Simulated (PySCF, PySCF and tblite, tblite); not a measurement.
# C7H8O: telling isomers apart by computed NMR

Can the signals of one isomer of C7H8O be assigned among several candidates?

Programs: PySCF 2.14.0 with density-fitted response routines of our own, and tblite 0.8.0. All values are computed, except where a source is named. Atoms count from 0 throughout.

## 1. The starting structure

16 atoms, charge 0, multiplicity 1; geometry from: MMFF94s geometry. This is the first candidate.

Bonds of the start (Å): C0–C1 1.33, C0–H8 1.09, C0–H9 1.08, C1–C2 1.44, C1–C5 1.45, C2–C3 1.33, C2–H10 1.09, C3–C4 1.46, C3–H11 1.08, C4–C5 1.34, C4–H12 1.07, C5–O6 1.36, C7–H13 1.09, C7–H14 1.09, C7–H15 1.09, O6–C7 1.43.

## 2. GFN2-xTB relaxation, isomer A, conformer 1

The job: settings as JSON, then the geometry in Å.

```
{"job": {"xc": "GFN2-xTB", "basis": "xTB", "kind": "relax"}, "charge": 0, "multiplicity": 1}
C     -1.779500     1.510700     0.416000
C     -1.198600     0.404500    -0.031700
C     -1.855300    -0.705500    -0.681700
C     -0.924300    -1.612100    -0.973400
C      0.369700    -1.151700    -0.491600
C      0.211900     0.060900     0.065400
O      1.093800     0.925100     0.646100
C      2.450900     0.486600     0.683500
H     -2.849200     1.669200     0.302400
H     -1.218700     2.293900     0.909400
H     -2.920500    -0.763300    -0.907300
H     -1.085800    -2.569000    -1.456700
H      1.278500    -1.710300    -0.599000
H      3.046000     1.256400     1.165900
H      2.541500    -0.431500     1.263800
H      2.832200     0.345100    -0.322500
```

Run with:

```
$ OMP_NUM_THREADS=1 python ens_run.py task.json out
```

The driver reads the study from task.json and runs its stages one after another.

What it wrote:

```text
step      E/eV     max force
  0    -627.52329    1.075
  1    -627.55482    0.821
  2    -627.56461    0.243
  3    -627.56917    0.212
  4    -627.57609    0.177
  5    -627.57772    0.163
  6    -627.57933    0.117
  7    -627.58081    0.085
  8    -627.58115    0.049
  9    -627.58131    0.032
 10    -627.58131    0.033
 11    -627.58138    0.028
 12    -627.58153    0.031
 13    -627.58168    0.030
 14    -627.58179    0.031
 15    -627.58199    0.035
 16    -627.58218    0.038
 17    -627.58233    0.031
 18    -627.58244    0.024
 19    -627.58256    0.029
 20    -627.58268    0.034
 21    -627.58274    0.019
 22    -627.58276    0.009
 23    -627.58277    0.009
 24    -627.58277    0.007
 25    -627.58278    0.008
 26    -627.58279    0.008
 27    -627.58280    0.006
 28    -627.58281    0.006
 29    -627.58281    0.005
 30    -627.58282    0.006
 31    -627.58282    0.006
 32    -627.58283    0.007
 33    -627.58283    0.005
 34    -627.58284    0.005
 35    -627.58284    0.005
 36    -627.58285    0.005
 37    -627.58285    0.004
 38    -627.58285    0.004
```

Gain 0.060 eV; displacement 0.03 Å root mean square.

## 3. Shieldings, isomer A, conformer 1: B97-2/pcSseg-1 in chloroform

The job: settings as JSON, then the geometry in Å.

```
{"job": {"xc": "B97-2", "basis": "pcSseg-1", "solvent": "chloroform", "kind": "nmr", "pop": true}, "charge": 0, "multiplicity": 1}
C     -1.778321     1.534918     0.428015
C     -1.221406     0.411817    -0.022201
C     -1.857596    -0.716569    -0.691859
C     -0.909980    -1.629689    -0.966642
C      0.384366    -1.159120    -0.499489
C      0.211243     0.054523     0.063966
O      1.084891     0.909935     0.642301
C      2.425981     0.485837     0.679710
H     -2.834659     1.720514     0.326771
H     -1.184701     2.293459     0.909391
H     -2.907272    -0.768158    -0.907723
H     -1.048695    -2.576998    -1.456709
H      1.295285    -1.717944    -0.605954
H      2.986017     1.280635     1.169398
H      2.529817    -0.442882     1.250185
H      2.817432     0.328666    -0.330571
```

What it wrote:

```text
coarse grid: 13648 points
cycle   1  E = -346.4407494581  dE =  1.325e+00  |g| = 5.404e-01  |ddm| = 3.846e+00
cycle   2  E = -346.4152215248  dE =  2.553e-02  |g| = 6.721e-01  |ddm| = 1.151e+00
cycle   3  E = -346.5023595791  dE = -8.714e-02  |g| = 9.428e-02  |ddm| = 6.324e-01
cycle   4  E = -346.5040006798  dE = -1.641e-03  |g| = 2.971e-02  |ddm| = 8.709e-02
cycle   5  E = -346.5041696055  dE = -1.689e-04  |g| = 1.255e-02  |ddm| = 3.404e-02
cycle   6  E = -346.5042052516  dE = -3.565e-05  |g| = 3.249e-03  |ddm| = 1.445e-02
cycle   7  E = -346.5042078518  dE = -2.600e-06  |g| = 6.372e-04  |ddm| = 3.401e-03
final grid: 132640 points
cycle   8  E = -346.5549091650  dE = -6.925e-05  |g| = 5.172e-03  |ddm| = 4.784e-02
cycle   9  E = -346.5549018638  dE =  7.301e-06  |g| = 8.170e-03  |ddm| = 9.864e-03
cycle  10  E = -346.5549139136  dE = -1.205e-05  |g| = 5.841e-04  |ddm| = 6.712e-03
cycle  11  E = -346.5549139695  dE = -5.590e-08  |g| = 3.607e-04  |ddm| = 9.139e-04
cycle  12  E = -346.5549140010  dE = -3.144e-08  |g| = 8.137e-05  |ddm| = 3.356e-04
cycle  13  E = -346.5549140024  dE = -1.399e-09  |g| = 2.826e-05  |ddm| = 7.818e-05
cycle  14  E = -346.5549140025  dE = -1.775e-10  |g| = 1.038e-05  |ddm| = 2.921e-05
converged SCF energy = -346.5549140025

GIAO shielding tensors (ppm)
atom      isotropic    diamagn.    paramagn.     s11        s22        s33       span
  0 C       58.879     250.752    -191.873    -38.080     43.099    171.618    209.698
  1 C       35.838     259.138    -223.300    -66.465     37.433    136.545    203.010
  2 C       70.745     248.926    -178.181    -24.093     90.224    146.105    170.198
  3 C       48.500     253.701    -205.201    -55.447     50.344    150.601    206.048
  4 C       84.560     256.923    -172.363     18.244     81.104    154.331    136.087
  5 C       24.169     253.873    -229.704    -63.272     47.934     87.846    151.118
  6 O      232.182     399.952    -167.770    108.144    262.471    325.931    217.787
  7 C      128.218     244.998    -116.780     99.184    105.147    180.324     81.139
  8 H       25.638      28.772      -3.134     23.687     24.305     28.922      5.235
  9 H       25.289      31.260      -5.972     23.118     23.304     29.443      6.325
 10 H       26.037      31.941      -5.904     24.647     25.517     27.948      3.301
 11 H       25.258      30.888      -5.630     24.485     24.555     26.735      2.251
 12 H       26.493      33.563      -7.070     24.129     25.576     29.774      5.645
 13 H       27.536      28.135      -0.599     23.343     25.941     33.324      9.981
 14 H       27.948      29.547      -1.599     24.993     25.502     33.349      8.356
 15 H       27.948      29.549      -1.600     24.990     25.510     33.344      8.354
```

Wall time 31 s (1 thread of AMD EPYC 7R43, shared host).

This run: HOMO -5.56 eV, LUMO -1.78 eV; dipole 1.26 D.

## 4. Single-point energy, isomer A, conformer 1: B3LYP/def2-SVP in chloroform

Changed since step 3:

```diff
@@ -1,2 +1,2 @@
-{"job": {"xc": "B97-2", "basis": "pcSseg-1", "solvent": "chloroform", "kind": "nmr", "pop": true}, "charge": 0, "multiplicity": 1}
+{"job": {"xc": "B3LYP", "basis": "def2-SVP", "solvent": "chloroform", "kind": "sp"}, "charge": 0, "multiplicity": 1}
 C     -1.778321     1.534918     0.428015
```

What it wrote:

```text
coarse grid: 13648 points
cycle   1  E = -346.3227841971  dE =  1.251e+00  |g| = 5.590e-01  |ddm| = 4.788e+00
cycle   2  E = -346.2875142792  dE =  3.527e-02  |g| = 7.185e-01  |ddm| = 1.348e+00
cycle   3  E = -346.3913737352  dE = -1.039e-01  |g| = 1.027e-01  |ddm| = 7.501e-01
cycle   4  E = -346.3934211073  dE = -2.047e-03  |g| = 3.218e-02  |ddm| = 1.161e-01
cycle   5  E = -346.3936188388  dE = -1.977e-04  |g| = 1.482e-02  |ddm| = 4.376e-02
cycle   6  E = -346.3936710692  dE = -5.223e-05  |g| = 3.112e-03  |ddm| = 1.913e-02
cycle   7  E = -346.3936735002  dE = -2.431e-06  |g| = 7.298e-04  |ddm| = 4.070e-03
final grid: 132640 points
cycle   8  E = -346.4676458671  dE = -4.597e-05  |g| = 5.770e-03  |ddm| = 4.547e-02
cycle   9  E = -346.4676423322  dE =  3.535e-06  |g| = 7.204e-03  |ddm| = 1.348e-02
cycle  10  E = -346.4676542564  dE = -1.192e-05  |g| = 1.446e-03  |ddm| = 7.481e-03
cycle  11  E = -346.4676547057  dE = -4.493e-07  |g| = 1.322e-04  |ddm| = 1.590e-03
cycle  12  E = -346.4676547074  dE = -1.701e-09  |g| = 1.004e-04  |ddm| = 2.487e-04
cycle  13  E = -346.4676547100  dE = -2.527e-09  |g| = 2.082e-05  |ddm| = 1.170e-04
cycle  14  E = -346.4676547101  dE = -9.220e-11  |g| = 8.327e-06  |ddm| = 2.807e-05
converged SCF energy = -346.4676547101
```

It took 11 s on 1 thread of AMD EPYC 7R43, shared host.

Key values: HOMO -5.44 eV, LUMO -1.76 eV; dipole 1.24 D.

## 5. Boltzmann average, isomer A: properties at B97-2/pcSseg-1 in chloroform

The job: settings as JSON, then the geometry in Å.

```
{"job": {"study": "conf", "smiles": "C=C1C=CC=C1OC", "search": {"seed": 8775, "n_embed": 60, "ff_keep": 14, "window": 2.5, "nmax": 6, "temps": [250, 298.15, 350], "t_ref": 298.15, "order": 0.002}, "level": {"nmr": {"xc": "B97-2", "basis": "pcSseg-1", "solvent": "chloroform"}, "sp": {"xc": "B3LYP", "basis": "def2-SVP", "solvent": "chloroform"}}, "kind": "conf"}, "charge": 0, "multiplicity": 1}
C     -1.778321     1.534918     0.428015
C     -1.221406     0.411817    -0.022201
C     -1.857596    -0.716569    -0.691859
C     -0.909980    -1.629689    -0.966642
C      0.384366    -1.159120    -0.499489
C      0.211243     0.054523     0.063966
O      1.084891     0.909935     0.642301
C      2.425981     0.485837     0.679710
H     -2.834659     1.720514     0.326771
H     -1.184701     2.293459     0.909391
H     -2.907272    -0.768158    -0.907723
H     -1.048695    -2.576998    -1.456709
H      1.295285    -1.717944    -0.605954
H      2.986017     1.280635     1.169398
H      2.529817    -0.442882     1.250185
H      2.817432     0.328666    -0.330571
```

What it wrote:

```text
conformer  sym    E(xTB)   E(DFT)   G(298.15 K)  weight  dipole/D
    1     Cs      0.000    0.000    0.000   1.0000    1.237

mean shielding (ppm) by class
class atoms           250 K   298.15 K      350 K
  0 C  0             58.879     58.879     58.879
  1 C  1             35.837     35.837     35.837
  2 C  2             70.745     70.745     70.745
  3 C  3               48.5       48.5       48.5
  4 C  4             84.559     84.559     84.559
  5 C  5             24.169     24.169     24.169
  6 O  6            232.182    232.182    232.182
  7 C  7            128.219    128.219    128.219
  8 H  8             25.638     25.638     25.638
  9 H  9             25.289     25.289     25.289
 10 H  10            26.037     26.037     26.037
 11 H  11            25.258     25.258     25.258
 12 H  12            26.493     26.493     26.493
 13 H  13,14,15      27.811     27.811     27.811
```

The search (ETKDG and KDG, MMFF94s, GFN2-xTB) embedded 60 structures, kept 1 distinct ones after the force field and 1 after xTB; 1 was carried on (window 2.5 kcal/mol at the search's own energies). Energies: B3LYP/def2-SVP in chloroform with D3(BJ).

The conformers at 298 K:

```csv
no.,group,mirror pair,ΔE xTB,ΔE DFT,ΔG,weight (%),μ (D),C1–C5–O6–C7 (°),"A, B, C (GHz)"
1,Cs,no,0.00,0.00,0.00,100.0,1.24,180,"3.58, 1.91, 1.26"
```

Energies in kcal/mol. ΔG holds xTB vibrations and rotation, symmetry numbers and mirror pairs.

Shifts against references run at the same level (¹H TMS 31.80, ¹³C TMS 186.8 ppm of shielding), by class of atoms, at 298 K:

```csv
atoms,environment,average
C5,alkene carbon bearing oxygen,162.7
C1,fully substituted alkene carbon,151.0
C3,alkene CH,138.3
C0,terminal =CH2 carbon,128.0
C2,alkene CH,116.1
C4,β carbon of an enol-ether or enamine type C=C,102.3
C7,methyl carbon bonded to O,58.6
H11,hydrogen on an alkene CH,6.55
H9,hydrogen on a terminal =CH2 carbon,6.51
H8,hydrogen on a terminal =CH2 carbon,6.17
H10,hydrogen on an alkene CH,5.77
H12,hydrogen on a β carbon of an enol-ether or enamine type C=C,5.31
"H13, H14, H15",hydrogen on a methyl carbon bonded to O,3.99
O6,ether oxygen,232.2 (σ)
```

Effective distances for nuclear Overhauser effects, ⟨r⁻⁶⟩^(−1/6) over all pairs of two classes (Å): H8···H9 1.84; H11···H12 2.64; H10···H11 2.65; H12···H13 2.73; H8···H10 2.78; H9···H10 3.96.

## 6. GFN2-xTB relaxation, isomer B, conformer 1

The job: settings as JSON, then the geometry in Å.

```
{"job": {"xc": "GFN2-xTB", "basis": "xTB", "kind": "relax"}, "charge": 0, "multiplicity": 1}
C      2.511200    -0.292800    -0.356600
C      1.094400    -0.751400    -0.597600
C     -0.043700    -0.218900    -0.142500
C     -0.119600     0.992000     0.671700
C     -1.325000     1.432400     1.070600
O     -2.526100     0.829000     0.720800
C     -2.460600    -0.305500    -0.064000
C     -1.312300    -0.848100    -0.499800
H      3.078000    -1.083600     0.143500
H      2.572600     0.609300     0.260900
H      2.979300    -0.082200    -1.318800
H      1.043100    -1.658700    -1.199200
H      0.771100     1.511100     0.994500
H     -1.484700     2.309400     1.670900
H     -3.452200    -0.687100    -0.262100
H     -1.333000    -1.745900    -1.103700
```

What it wrote:

```text
step      E/eV     max force
  0    -628.04593    1.041
  1    -628.08665    0.651
  2    -628.10403    0.390
  3    -628.11518    0.372
  4    -628.12561    0.163
  5    -628.12723    0.152
  6    -628.12887    0.099
  7    -628.12986    0.070
  8    -628.13042    0.062
  9    -628.13091    0.056
 10    -628.13122    0.048
 11    -628.13138    0.026
 12    -628.13138    0.026
 13    -628.13143    0.022
 14    -628.13152    0.022
 15    -628.13156    0.021
 16    -628.13162    0.017
 17    -628.13167    0.014
 18    -628.13171    0.018
 19    -628.13176    0.019
 20    -628.13182    0.024
 21    -628.13189    0.025
 22    -628.13196    0.018
 23    -628.13201    0.023
 24    -628.13206    0.017
 25    -628.13208    0.010
 26    -628.13209    0.007
 27    -628.13209    0.007
 28    -628.13210    0.005
 29    -628.13210    0.004
 30    -628.13211    0.004
```

The energy fell by 0.086 eV, and the atoms moved 0.03 Å (root mean square).

## 7. Shieldings, isomer B, conformer 1: B97-2/pcSseg-1 in chloroform

The job: settings as JSON, then the geometry in Å.

```
{"job": {"xc": "B97-2", "basis": "pcSseg-1", "solvent": "chloroform", "kind": "nmr", "pop": false}, "charge": 0, "multiplicity": 1}
C      2.510548    -0.289401    -0.354975
C      1.123609    -0.779124    -0.603368
C     -0.022183    -0.237224    -0.160773
C     -0.143182     0.957091     0.664676
C     -1.336209     1.413992     1.048998
O     -2.526870     0.841702     0.729241
C     -2.456265    -0.278120    -0.040215
C     -1.320158    -0.819667    -0.480165
H      3.096728    -1.062547     0.144274
H      2.528944     0.605956     0.258621
H      3.004806    -0.069178    -1.302551
H      1.059525    -1.672262    -1.211528
H      0.741495     1.486646     0.974445
H     -1.476935     2.293776     1.659105
H     -3.438930    -0.672845    -0.250105
H     -1.352522    -1.709853    -1.087092
```

What it wrote:

```text
coarse grid: 13648 points
cycle   1  E = -346.4576304889  dE =  1.341e+00  |g| = 5.312e-01  |ddm| = 3.833e+00
cycle   2  E = -346.4247395829  dE =  3.289e-02  |g| = 6.559e-01  |ddm| = 9.810e-01
cycle   3  E = -346.5194794883  dE = -9.474e-02  |g| = 1.054e-01  |ddm| = 5.830e-01
cycle   4  E = -346.5219521065  dE = -2.473e-03  |g| = 4.938e-02  |ddm| = 1.376e-01
cycle   5  E = -346.5225009117  dE = -5.488e-04  |g| = 1.642e-02  |ddm| = 5.408e-02
cycle   6  E = -346.5225542773  dE = -5.337e-05  |g| = 4.087e-03  |ddm| = 1.557e-02
cycle   7  E = -346.5225576735  dE = -3.396e-06  |g| = 1.083e-03  |ddm| = 3.994e-03
final grid: 132640 points
cycle   8  E = -346.5733533436  dE = -6.065e-05  |g| = 5.344e-03  |ddm| = 4.389e-02
cycle   9  E = -346.5733434982  dE =  9.845e-06  |g| = 8.943e-03  |ddm| = 1.042e-02
cycle  10  E = -346.5733582384  dE = -1.474e-05  |g| = 8.439e-04  |ddm| = 7.023e-03
cycle  11  E = -346.5733583874  dE = -1.490e-07  |g| = 3.927e-04  |ddm| = 1.097e-03
cycle  12  E = -346.5733584268  dE = -3.941e-08  |g| = 9.846e-05  |ddm| = 3.996e-04
cycle  13  E = -346.5733584293  dE = -2.441e-09  |g| = 2.951e-05  |ddm| = 1.104e-04
cycle  14  E = -346.5733584294  dE = -1.897e-10  |g| = 9.275e-06  |ddm| = 2.894e-05
converged SCF energy = -346.5733584294

GIAO shielding tensors (ppm)
atom      isotropic    diamagn.    paramagn.     s11        s22        s33       span
  0 C      171.085     247.940     -76.855    153.243    176.339    183.672     30.429
  1 C       75.364     253.499    -178.136     -1.960     79.037    149.014    150.974
  2 C       57.973     256.257    -198.284    -45.130     47.504    171.543    216.673
  3 C       75.906     255.455    -179.549    -22.773     85.523    164.969    187.742
  4 C       38.247     250.638    -212.391    -53.405     61.311    106.833    160.238
  5 O      148.104     396.020    -247.916     48.120     55.908    340.285    292.165
  6 C       40.798     249.732    -208.933    -49.719     65.007    107.107    156.826
  7 C       68.110     253.871    -185.761    -27.125     86.061    145.394    172.519
  8 H       30.052      28.155       1.897     25.760     27.709     36.688     10.928
  9 H       29.925      31.370      -1.446     25.529     30.455     33.790      8.261
 10 H       30.052      28.159       1.893     25.757     27.709     36.689     10.932
 11 H       27.050      33.648      -6.599     24.011     26.883     30.255      6.244
 12 H       25.734      33.649      -7.915     23.518     24.207     29.477      5.959
 13 H       25.078      29.200      -4.121     22.195     25.749     27.291      5.096
 14 H       25.241      28.682      -3.441     22.404     26.058     27.261      4.857
 15 H       26.059      32.896      -6.837     24.809     24.845     28.523      3.714
```

Run time: 30 s. Hardware: 1 thread of AMD EPYC 7R43, shared host.

Key values: HOMO -5.26 eV, LUMO -0.24 eV; dipole 0.26 D.

## 8. Single-point energy, isomer B, conformer 1: B3LYP/def2-SVP in chloroform

Changed since step 7:

```diff
@@ -1,2 +1,2 @@
-{"job": {"xc": "B97-2", "basis": "pcSseg-1", "solvent": "chloroform", "kind": "nmr", "pop": false}, "charge": 0, "multiplicity": 1}
+{"job": {"xc": "B3LYP", "basis": "def2-SVP", "solvent": "chloroform", "kind": "sp"}, "charge": 0, "multiplicity": 1}
 C      2.510548    -0.289401    -0.354975
```

What it wrote:

```text
coarse grid: 13648 points
cycle   1  E = -346.3396241172  dE =  1.267e+00  |g| = 5.524e-01  |ddm| = 4.543e+00
cycle   2  E = -346.2947127916  dE =  4.491e-02  |g| = 7.061e-01  |ddm| = 1.219e+00
cycle   3  E = -346.4091023469  dE = -1.144e-01  |g| = 1.132e-01  |ddm| = 7.577e-01
cycle   4  E = -346.4120510681  dE = -2.949e-03  |g| = 5.416e-02  |ddm| = 1.747e-01
cycle   5  E = -346.4127217409  dE = -6.707e-04  |g| = 1.884e-02  |ddm| = 6.844e-02
cycle   6  E = -346.4127957311  dE = -7.399e-05  |g| = 4.361e-03  |ddm| = 1.973e-02
cycle   7  E = -346.4127996690  dE = -3.938e-06  |g| = 1.276e-03  |ddm| = 5.205e-03
final grid: 132640 points
cycle   8  E = -346.4867793476  dE = -4.060e-05  |g| = 6.000e-03  |ddm| = 3.345e-02
cycle   9  E = -346.4867698662  dE =  9.481e-06  |g| = 8.874e-03  |ddm| = 1.404e-02
cycle  10  E = -346.4867877990  dE = -1.793e-05  |g| = 1.735e-03  |ddm| = 9.023e-03
cycle  11  E = -346.4867885089  dE = -7.099e-07  |g| = 2.234e-04  |ddm| = 1.782e-03
cycle  12  E = -346.4867885156  dE = -6.667e-09  |g| = 1.526e-04  |ddm| = 3.924e-04
cycle  13  E = -346.4867885219  dE = -6.362e-09  |g| = 3.212e-05  |ddm| = 1.953e-04
cycle  14  E = -346.4867885222  dE = -2.674e-10  |g| = 8.569e-06  |ddm| = 4.045e-05
converged SCF energy = -346.4867885222
```

Run time: 9.5 s. Hardware: 1 thread of AMD EPYC 7R43, shared host.

In short: HOMO -5.15 eV, LUMO -0.21 eV; dipole 0.18 D.

(Continued in part 2 of 4.)
